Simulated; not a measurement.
# OsI: what a guessed cell relaxes into

Aim: relax a trial structure of OsI and see where it ends.

Program: an electronic-structure code. Level of theory: DFT PBE, scalar-relativistic, plane waves, PAW. These are calculated values, not measurements.

### 1 The starting structure

It takes space group Pm-3m (No. 221, cubic). The conventional cell has a = 3.840 Å, b = 3.840 Å, c = 3.840 Å, α = 90.00°, β = 90.00°, γ = 90.00°. Os (site symmetry m-3m) has 8 I at 3.33 Å as nearest neighbours. I (site symmetry m-3m) is surrounded by 8 Os at 3.33 Å.

Coordinates:

```
CELL_PARAMETERS angstrom
3.84047 0.00000 0.00000
0.00000 3.84047 0.00000
0.00000 0.00000 3.84047
ATOMIC_POSITIONS crystal
Os 0.50000 0.50000 0.50000
I 0.00000 0.00000 0.00000
```

A structure generator made this guess: species swapped into a database cell of NdTl (Pm-3m, No. 221), with I on the Nd sites and Os on the Tl sites. The dimensions are guesses.

### 2 The guess as it stands, on a coarse mesh

File input.yaml:

```yaml
crystal:
  lattice:
    - [3.840466, 0.0, 0.0]
    - [0.0, 3.840466, 0.0]
    - [0.0, 0.0, 3.840466]
  atoms:
    - { symbol: Os, position: [0.5, 0.5, 0.5], spin: 1.0 }
    - { symbol: I, position: [0.0, 0.0, 0.0] }
basis:
  ecutwfc: 420
kpoints:
  mp_grid: { grid: [4, 4, 4] }
hamiltonian:
  xc: pbe
scf:
  occupations: { method: gaussian, width: 0.1 }
  lower_state_search: "off"
output:
  forces: true
  stress: true
  eigenvalues: true
  populations: true
magnetization:
  spin_polarized: true
```

Started as:

```
dft run input.yaml --threads 1 --pin off --max-ram 2048MiB --backend cpu --events-out ev --progress --plain --runs-dir out
```

Standard output, cut to the lines that bear on the results:

```text
[...]
SCF converged after 13 iterations
Magnetization: 0.6406 μB (16.8203 up, 16.1797 down)
Absolute magnetization: 0.7400 μB (∫|ρ↑−ρ↓|, with the PAW one-centre terms)
Spin contamination: 0.0115 ħ² per cell (⟨S²⟩ above its minimum at these occupations)
Per-site moments (μB) at R_I (Å): [(0.6764886745839306, 1.3719507113277933), (-0.022114462742247466, 1.3719507113277933)]
Free energy (F): -18892.221198 eV
[...]
E sigma→0 (E₀):  -18892.216273 eV
Entropy (-TS):   -0.009851 eV (-4.925 meV/atom)
Fermi energy:    11.170642 eV
[...]
--- Forces (eV/Å), atoms counted from 1 ---
  atom   1  Os     0.00000000     0.00000000     0.00000000
  atom   2  I      0.00000000    -0.00000000    -0.00000000
[...]
--- Stress (GPa, compression-positive) ---
      -18.742365       0.000000       0.000000
        0.000000     -18.742365       0.000000
        0.000000       0.000000     -18.742365
  P = ⅓ Tr σ = -18.7424 GPa (-187.424 kbar)
--- Band table (eV; the first three rows and the last of 20) ---
  k-point 0 ↑: bands = ["-74.2411", "-35.3553", "-35.3553", "-35.3454", "-35.3454", "-35.3454", "-33.7266", "-33.7266", "-33.7266", "-3.1877", "8.6355", "8.6355", "8.6355", "9.0877", "9.0877", "9.5762", "10.6307", "10.6307", "10.6307", "17.6574", "17.6574"]
[...]
--- Löwdin populations: 2 sites ---
  site symbol       q [e]    m [muB]
     0     Os     15.9510     0.6839
     1      I     16.8252    -0.0191
  spilling = 0.006782 (of n_electrons = 33.000000)
```

Run time: 5.3 s. Hardware: 1 thread of Arm Neoverse N1, shared host; peak memory 0.33 GiB.

Per atom:

```
atom  moment in the atom's sphere (μB)  Löwdin electrons
 Os1                              0.68             15.95
  I2                             -0.02             16.83
```

The Löwdin counts miss 0.22 of the 33 electrons, which the atomic orbitals do not span, so they are no charges.

Read-out: pressure -18.7 GPa, largest force 0.00 eV/Å, gap on this mesh none (metal). A guess like this is first relaxed loosely on the coarse mesh.

[end of part 1 of 4]
